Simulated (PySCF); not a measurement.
# Ni2Cl4 (quintet): open-shell or spin-flip excitations

Computed with PySCF 2.14.0 and routines of our own; the level stands in each step. Atoms count from 0.

### 1 The starting structure

6 atoms, charge 0, multiplicity 5; geometry from: GFN2-xTB.

### 2 Open-shell or spin-flip excitations: unrestricted TDA B3LYP/def2-SVP Ni:def2-TZVP

The job: settings as JSON, then the geometry in Å.

```
{"job": {"kind": "uabs", "xc": "B3LYP", "basis": {"default": "def2-SVP", "Ni": "def2-TZVP"}, "nstates": 15, "tda": true, "pol": false}, "charge": 0, "multiplicity": 5}
Ni     1.445640    -0.097280     0.153790
Cl     3.363440     0.212760     0.534540
Cl    -0.188080    -0.778860     1.399130
Ni    -1.439600    -0.070760    -0.219570
Cl    -3.383700     0.279960    -0.337570
Cl     0.202300     0.454170    -1.530320
```

Method: unrestricted TDA B3LYP/def2-SVP Ni:def2-TZVP, vertical, gas phase, core orbitals frozen in the response.

Started as:

```bash
$ OMP_NUM_THREADS=1 python excited_run.py task.json out
```

One launch serves the whole session: the jobs run in the order shown.

Q: Estimate the wall time and peak memory of this first job on 1 thread of Arm Neoverse V1, shared host.

About 5.4 min, with a peak of 0.64 GiB.
